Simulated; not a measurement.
# H5OSn with multiplicity 2: two geometries relaxed, part 2 of 2

Aim: relax the geometries before and after the reaction (atom abstraction by a radical), and see whether they are two minima and how far apart in energy. Meant to form: H2–O6; to break: Sn1–H2. The start is a guess near the saddle point, from which both ends are pulled out.

UKS PBE/def2-SVP.

### Step 6. The output, continued: pulled along the bonds that form and break, towards end B

Output, continued:

```text
mean field -7953.75807371 eV, -292.2952179578 hartree, gradient 1.5e-5 eV, S^2 0.750936; 0 other end points of the search recorded, 0 dependent functions left out
the calculation of the forces begins
reference -7953.75811432 eV, -292.2952194503 hartree; 18, 17 occupied and 47, 48 virtual orbitals, 724 factors
relax step  14: F+E_penalty+E_count = -7953.75807371 eV  Δ(F+E_penalty+E_count) = -3.532e-2 eV  max|allowed force component| = 7.719e-1 eV/Å  E_restraint = 0.00121403 eV  max|allowed force component, restraints' pulls added| = 6.408e-1 eV/Å  Δτ_max = 0.2000 Å  (29 SCF iters, accepted)
  distance H 1 - O 5 = 1.0014 Å
  distance Sn 0 - H 1 = 2.9374 Å
these checks for a lower state are left out or cut short: starts, cluster_reference, orbital_swaps, neighbouring_geometries, increment
724 factors; their error is unknown
mean field -7953.74327883 eV, -292.2946742562 hartree, gradient 8.7e-5 eV, S^2 0.750993; 0 other end points of the search recorded, 0 dependent functions left out
the calculation of the forces begins
reference -7953.74331948 eV, -292.2946757501 hartree; 18, 17 occupied and 47, 48 virtual orbitals, 724 factors
relax step  15: F+E_penalty+E_count = -7953.74327883 eV  Δ(F+E_penalty+E_count) = +1.479e-2 eV  max|allowed force component| = 1.867e0 eV/Å  E_restraint = 0.00335282 eV  max|allowed force component, restraints' pulls added| = 2.015e0 eV/Å  Δτ_max = 0.1954 Å  (30 SCF iters, rejected (line search))
  distance H 1 - O 5 = 1.0248 Å
  distance Sn 0 - H 1 = 2.9424 Å
these checks for a lower state are left out or cut short: starts, cluster_reference, orbital_swaps, neighbouring_geometries, increment
724 factors; their error is unknown
mean field -7953.78717718 eV, -292.2962874907 hartree, gradient 9.8e-6 eV, S^2 0.750953; 0 other end points of the search recorded, 0 dependent functions left out
the calculation of the forces begins
reference -7953.78721758 eV, -292.2962889756 hartree; 18, 17 occupied and 47, 48 virtual orbitals, 724 factors
relax step  16: F+E_penalty+E_count = -7953.78717718 eV  Δ(F+E_penalty+E_count) = -2.910e-2 eV  max|allowed force component| = 6.244e-1 eV/Å  E_restraint = 0.00288218 eV  max|allowed force component, restraints' pulls added| = 3.889e-1 eV/Å  Δτ_max = 0.0976 Å  (28 SCF iters, accepted)
  distance H 1 - O 5 = 0.9963 Å
  distance Sn 0 - H 1 = 2.9377 Å
these checks for a lower state are left out or cut short: starts, cluster_reference, orbital_swaps, neighbouring_geometries, increment
724 factors; their error is unknown
mean field evaluation 128: about -7953.7462 eV, gradient 3.4e0 eV
mean field -7953.81169074 eV, -292.2971883475 hartree, gradient 9.5e-6 eV, S^2 0.750975; 0 other end points of the search recorded, 0 dependent functions left out
the calculation of the forces begins
reference -7953.81173092 eV, -292.2971898239 hartree; 18, 17 occupied and 47, 48 virtual orbitals, 724 factors
relax step  17: F+E_penalty+E_count = -7953.81169074 eV  Δ(F+E_penalty+E_count) = -2.451e-2 eV  max|allowed force component| = 6.925e-1 eV/Å  E_restraint = 0.00315358 eV  max|allowed force component, restraints' pulls added| = 2.960e-1 eV/Å  Δτ_max = 0.1000 Å  (28 SCF iters, accepted)
  distance H 1 - O 5 = 0.9957 Å
  distance Sn 0 - H 1 = 2.9378 Å
these checks for a lower state are left out or cut short: starts, cluster_reference, orbital_swaps, neighbouring_geometries, increment
724 factors; their error is unknown
mean field -7953.84007108 eV, -292.2982313058 hartree, gradient 2.0e-5 eV, S^2 0.750995; 0 other end points of the search recorded, 0 dependent functions left out
the calculation of the forces begins
reference -7953.84011114 eV, -292.2982327780 hartree; 18, 17 occupied and 47, 48 virtual orbitals, 724 factors
relax step  18: F+E_penalty+E_count = -7953.84007108 eV  Δ(F+E_penalty+E_count) = -2.838e-2 eV  max|allowed force component| = 6.295e-1 eV/Å  E_restraint = 0.00421958 eV  max|allowed force component, restraints' pulls added| = 1.695e-1 eV/Å  Δτ_max = 0.1418 Å  (28 SCF iters, accepted)
  distance H 1 - O 5 = 0.9932 Å
  distance Sn 0 - H 1 = 2.9404 Å
these checks for a lower state are left out or cut short: starts, cluster_reference, orbital_swaps, neighbouring_geometries, increment
724 factors; their error is unknown
mean field -7953.85242386 eV, -292.2986852620 hartree, gradient 1.1e-5 eV, S^2 0.751008; 0 other end points of the search recorded, 0 dependent functions left out
the calculation of the forces begins
reference -7953.85246384 eV, -292.2986867312 hartree; 18, 17 occupied and 47, 48 virtual orbitals, 724 factors
relax step  19: F+E_penalty+E_count = -7953.85242386 eV  Δ(F+E_penalty+E_count) = -1.235e-2 eV  max|allowed force component| = 4.262e-1 eV/Å  E_restraint = 0.00766365 eV  max|allowed force component, restraints' pulls added| = 2.680e-1 eV/Å  Δτ_max = 0.0610 Å  (27 SCF iters, accepted)
  distance H 1 - O 5 = 0.9874 Å
  distance Sn 0 - H 1 = 2.9408 Å
these checks for a lower state are left out or cut short: starts, cluster_reference, orbital_swaps, neighbouring_geometries, increment
724 factors; their error is unknown
mean field -7953.85795046 eV, -292.2988883610 hartree, gradient 1.5e-5 eV, S^2 0.751022; 0 other end points of the search recorded, 0 dependent functions left out
the calculation of the forces begins
reference -7953.85799035 eV, -292.2988898267 hartree; 18, 17 occupied and 47, 48 virtual orbitals, 724 factors
relax step  20: F+E_penalty+E_count = -7953.85795046 eV  Δ(F+E_penalty+E_count) = -5.527e-3 eV  max|allowed force component| = 3.945e-1 eV/Å  E_restraint = 0.00831039 eV  max|allowed force component, restraints' pulls added| = 3.190e-1 eV/Å  Δτ_max = 0.0402 Å  (27 SCF iters, accepted)
  distance H 1 - O 5 = 0.9865 Å
  distance Sn 0 - H 1 = 2.9415 Å
these checks for a lower state are left out or cut short: starts, cluster_reference, orbital_swaps, neighbouring_geometries, increment
724 factors; their error is unknown
mean field evaluation 160: about -7953.7991 eV, gradient 1.9e-5 eV
mean field -7953.79910581 eV, -292.2967258600 hartree, gradient 8.2e-5 eV, S^2 0.751140; 0 other end points of the search recorded, 0 dependent functions left out
the calculation of the forces begins
reference -7953.79914593 eV, -292.2967273344 hartree; 18, 17 occupied and 47, 48 virtual orbitals, 724 factors
relax step  21: F+E_penalty+E_count = -7953.79910581 eV  Δ(F+E_penalty+E_count) = +5.884e-2 eV  max|allowed force component| = 1.667e0 eV/Å  E_restraint = 0.00414504 eV  max|allowed force component, restraints' pulls added| = 2.130e0 eV/Å  Δτ_max = 0.1930 Å  (29 SCF iters, rejected (line search))
  distance H 1 - O 5 = 1.0262 Å
  distance Sn 0 - H 1 = 2.9437 Å
these checks for a lower state are left out or cut short: starts, cluster_reference, orbital_swaps, neighbouring_geometries, increment
724 factors; their error is unknown
mean field -7953.86157955 eV, -292.2990217273 hartree, gradient 1.5e-5 eV, S^2 0.751062; 0 other end points of the search recorded, 0 dependent functions left out
the calculation of the forces begins
reference -7953.86161935 eV, -292.2990231901 hartree; 18, 17 occupied and 47, 48 virtual orbitals, 724 factors
relax step  22: F+E_penalty+E_count = -7953.86157955 eV  Δ(F+E_penalty+E_count) = -3.629e-3 eV  max|allowed force component| = 5.637e-1 eV/Å  E_restraint = 0.00551683 eV  max|allowed force component, restraints' pulls added| = 2.517e-2 eV/Å  Δτ_max = 0.0806 Å  (28 SCF iters, accepted)
  distance H 1 - O 5 = 0.9909 Å
  distance Sn 0 - H 1 = 2.9420 Å
724 factors; their error is unknown
mean field -7953.86157955 eV, -292.2990217273 hartree, gradient 1.5e-5 eV, S^2 0.751062; 1 other end points of the search recorded, 0 dependent functions left out
the calculation of the forces begins
reference -7953.86161935 eV, -292.2990231901 hartree; 18, 17 occupied and 47, 48 virtual orbitals, 724 factors
Total energy: -7953.86161935 eV, -292.2990231901 hartree
Atom 0 at    -0.143988     0.238932     0.032748 Å, force     0.004387    -0.001080    -0.040975 eV/Å
Atom 1 at     0.036339     0.475600     2.959667 Å, force     0.141473    -0.563679    -0.012535 eV/Å
Atom 2 at     1.560524     0.004956    -0.221034 Å, force    -0.012059     0.000803    -0.000659 eV/Å
Atom 3 at    -0.771513     1.208333    -1.294327 Å, force     0.004388    -0.007289     0.000005 eV/Å
Atom 4 at    -0.925624    -1.318385    -0.055677 Å, force     0.000572    -0.000647    -0.001205 eV/Å
Atom 5 at     0.292529    -0.472589     2.828366 Å, force    -0.150435     0.546723     0.058783 eV/Å
Atom 6 at    -0.560867    -0.937948     2.939157 Å, force     0.011675     0.025168    -0.003413 eV/Å
Dipole moment:    -0.286956     0.088350     0.418368 e Å
```

Wall time 51 s (1 thread of Arm Neoverse V1, shared host); peak memory 0.13 GiB.

Step by step:

| step | energy from step 1 (eV) | largest force component (eV/Å) |
| --- | --- | --- |
| 1 | 0.0000 | 2.8126 |
| 2 | -0.6147 | 3.1827 |
| 3 | -0.7290 | 3.4361 |
| 4 | -0.8326 | 1.0412 |
| 5 | -0.9817 | 0.9273 |
| 6x | -0.9789 | 1.0792 |
| 7 | -0.9970 | 0.6221 |
| 8 | -1.0009 | 0.5607 |
| 9x | -0.9959 | 1.0309 |
| 10 | -1.0029 | 0.6740 |
| 11 | -1.0004 | 1.1225 |
| 12 | -1.0297 | 0.7976 |
| 13 | -1.0669 | 0.7508 |
| 14 | -1.1022 | 0.7719 |
| 15x | -1.0874 | 1.8672 |
| 16 | -1.1313 | 0.6244 |
| 17 | -1.1558 | 0.6925 |
| 18 | -1.1842 | 0.6295 |
| 19 | -1.1966 | 0.4262 |
| 20 | -1.2021 | 0.3945 |
| 21x | -1.1432 | 1.6674 |
| 22 | -1.2057 | 0.5637 |

Step 1 is the start. 4 steps were tried and not accepted (6, 9, 15, 21; marked x where the table lists them). Energies and forces in the table leave out the springs, which the log lists apart; the run stops on the force with the springs' pull added.

After: Bond lengths: Sn1–H3 1.739 Å, Sn1–H4 1.759 Å, Sn1–H5 1.745 Å, H2–O6 0.991 Å, O6–H7 0.978 Å. Angles: H3–Sn1–H4 108.3°, H3–Sn1–H5 108.2°, H4–Sn1–H5 107.1°, H2–O6–H7 102.4°.

Pairs that crossed the distance rule for bonds on the way: came closer H2–O6; moved apart Sn1–H2.

### Step 7. End point B

It starts where the restrained run ended.

input.yaml reads:

```yaml
crystal:
  periodic: [false, false, false]
  atoms:
    - { symbol: Sn, position_ang: [-0.143988, 0.238932, 0.032748] }
    - { symbol: H, position_ang: [0.036339, 0.4756, 2.959667] }
    - { symbol: H, position_ang: [1.560524, 0.004956, -0.221034] }
    - { symbol: H, position_ang: [-0.771513, 1.208333, -1.294327] }
    - { symbol: H, position_ang: [-0.925624, -1.318385, -0.055677] }
    - { symbol: O, position_ang: [0.292529, -0.472589, 2.828366] }
    - { symbol: H, position_ang: [-0.560867, -0.937948, 2.939157] }
magnetization:
  spin_polarized: true
  initial_magnetization: 1
basis:
  gaussian: { orbitals: def2-SVP }
hamiltonian:
  xc: pbe
relax:
  f_tol: 0.03
  max_steps: 50
output:
  orbitals: {}
```

The run is started by

```console
$ dft run input.yaml --threads 1 --pin off --max-ram 2048MiB --backend cpu --events-out ev --progress --plain --runs-dir out
```

Standard output (excerpt; [...] marks lines left out):

```text
Warning: RAYON_NUM_THREADS=1 ignored (pool sized by the plan → 1); use --threads N
[...]
[... 1 set-up line as earlier in the session ...]
[...]
724 factors; their error is unknown
[...]
mean field -7953.86157210 eV, -292.2990214535 hartree, gradient 1.5e-5 eV, S^2 0.751062; 0 other end points of the search recorded, 0 dependent functions left out
[...]
reference -7953.86161170 eV, -292.2990229089 hartree; 18, 17 occupied and 47, 48 virtual orbitals, 724 factors
relax step   1: F+E_penalty+E_count = -7953.86157210 eV  Δ(F+E_penalty+E_count) = +0.000e0 eV  max|allowed force component| = 5.637e-1 eV/Å  Δτ_max = 0.0000 Å  (28 SCF iters, accepted)
[...]
relax step   5: F+E_penalty+E_count = -7953.86834052 eV  Δ(F+E_penalty+E_count) = +3.307e-3 eV  max|allowed force component| = 8.935e-2 eV/Å  Δτ_max = 0.0813 Å  (27 SCF iters, rejected (line search))
[...]
mean field -7953.87347494 eV, -292.2994588749 hartree, gradient 1.5e-5 eV, S^2 0.751048; 1 other end points of the search recorded, 0 dependent functions left out
[...]
reference -7953.87351430 eV, -292.2994603213 hartree; 18, 17 occupied and 47, 48 virtual orbitals, 724 factors
Total energy: -7953.87351430 eV, -292.2994603213 hartree
Atom 0 at    -0.162618     0.271584    -0.006395 Å, force     0.000332    -0.008983     0.003262 eV/Å
Atom 1 at     0.084177     0.428903     3.145921 Å, force    -0.002494    -0.008717     0.001340 eV/Å
Atom 2 at     1.546595     0.029683    -0.218610 Å, force     0.000770     0.003529    -0.000535 eV/Å
Atom 3 at    -0.762447     1.159216    -1.403272 Å, force     0.000109    -0.000564    -0.000223 eV/Å
Atom 4 at    -0.933042    -1.295625    -0.036042 Å, force    -0.000499     0.004522     0.003039 eV/Å
Atom 5 at     0.281186    -0.461317     2.794220 Å, force    -0.011307    -0.004480    -0.001899 eV/Å
Atom 6 at    -0.566451    -0.933544     2.913078 Å, force     0.013088     0.014693    -0.004984 eV/Å
Dipole moment:    -0.271092     0.087535     0.513166 e Å
```

It took 15 s on 1 thread of Arm Neoverse V1, shared host; peak memory 0.12 GiB.

Step by step:

| step | energy from step 1 (eV) | largest force component (eV/Å) |
| --- | --- | --- |
| 1 | 0.0000 | 0.5637 |
| 2x | 0.0130 | 1.1758 |
| 3 | -0.0027 | 0.6819 |
| 4 | -0.0101 | 0.1061 |
| 5x | -0.0068 | 0.0894 |
| 6 | -0.0119 | 0.0147 |

Step 1 is the start. 2 steps were tried and not accepted (2, 5; marked x where the table lists them).

After: Bond lengths: Sn1–H3 1.739 Å, Sn1–H4 1.760 Å, Sn1–H5 1.747 Å, H2–O6 0.977 Å, O6–H7 0.978 Å. Angles: H3–Sn1–H4 107.9°, H3–Sn1–H5 107.9°, H4–Sn1–H5 106.8°, H2–O6–H7 102.8°.

### Step 8. Summary of results

What follows sums up all 2 parts.

```
                           quantity                     value
                              end A  20 moves, 2.074 eV lower
                              end B   3 moves, 0.012 eV lower
largest difference between the ends                    0.02 Å
            end B relative to end A                 +0.000 eV
```

**Reading.** Both starts fell into the same minimum (no atom differs by more than 0.02 Å), so from this start no second minimum was found and no band was run; another arrangement could still be one.
